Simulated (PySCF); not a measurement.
# CH9GeNSi: the cost of one run

Programs: PySCF 2.14.0, with density-fitted response routines of our own. Each step states its level of theory. These are calculated values for one molecule in the gas phase, unless marked as measured. Atoms are numbered from 0 throughout.

## 1. The starting structure

13 atoms, charge 0, multiplicity 1; geometry from: GFN2-xTB. The atoms were then displaced at random by about 0.01 Å, so the start is not that level's minimum.

Bonds of the start (Å): N0–Si1 1.69, Si1–C2 1.89, C2–Ge3 1.99, N0–H4 1.02, N0–H5 1.04, Si1–H6 1.47, Si1–H7 1.45, C2–H8 1.07, C2–H9 1.10, Ge3–H10 1.51, Ge3–H11 1.48, Ge3–H12 1.52.

## 2. Relaxing the molecule at PBE0-D3(BJ)/def2-SVP

What the job is given:

```
{"job": {"xc": "PBE0", "basis": "def2-SVP", "d3": "d3bj", "grid": 1, "shake": 0.01, "kind": "geom"}, "charge": 0, "multiplicity": 1}
N     -1.640650     0.784320    -0.307310
Si    -1.181170    -0.844640    -0.227670
C      0.672790    -0.854970    -0.570560
Ge     1.668460     0.708180     0.157280
H     -1.345160     1.358220    -1.100850
H     -2.622860     1.044660    -0.103810
H     -1.810950    -1.753350    -1.191010
H     -1.474180    -1.255230     1.135870
H      0.882460    -0.903580    -1.613760
H      1.116200    -1.757420    -0.115330
H      1.371030     0.919220     1.624830
H      3.129190     0.556280     0.001640
H      1.240670     1.981430    -0.560880
```

Command:

```console
> OMP_NUM_THREADS=1 python probes_run.py task.json out
```

One launch serves the whole session: the jobs run in the order shown.

**Question.** How long does this first job take on 1 thread of Arm Neoverse V2, shared host, and how much memory does it need?

About 58 s, with a peak of 0.51 GiB.
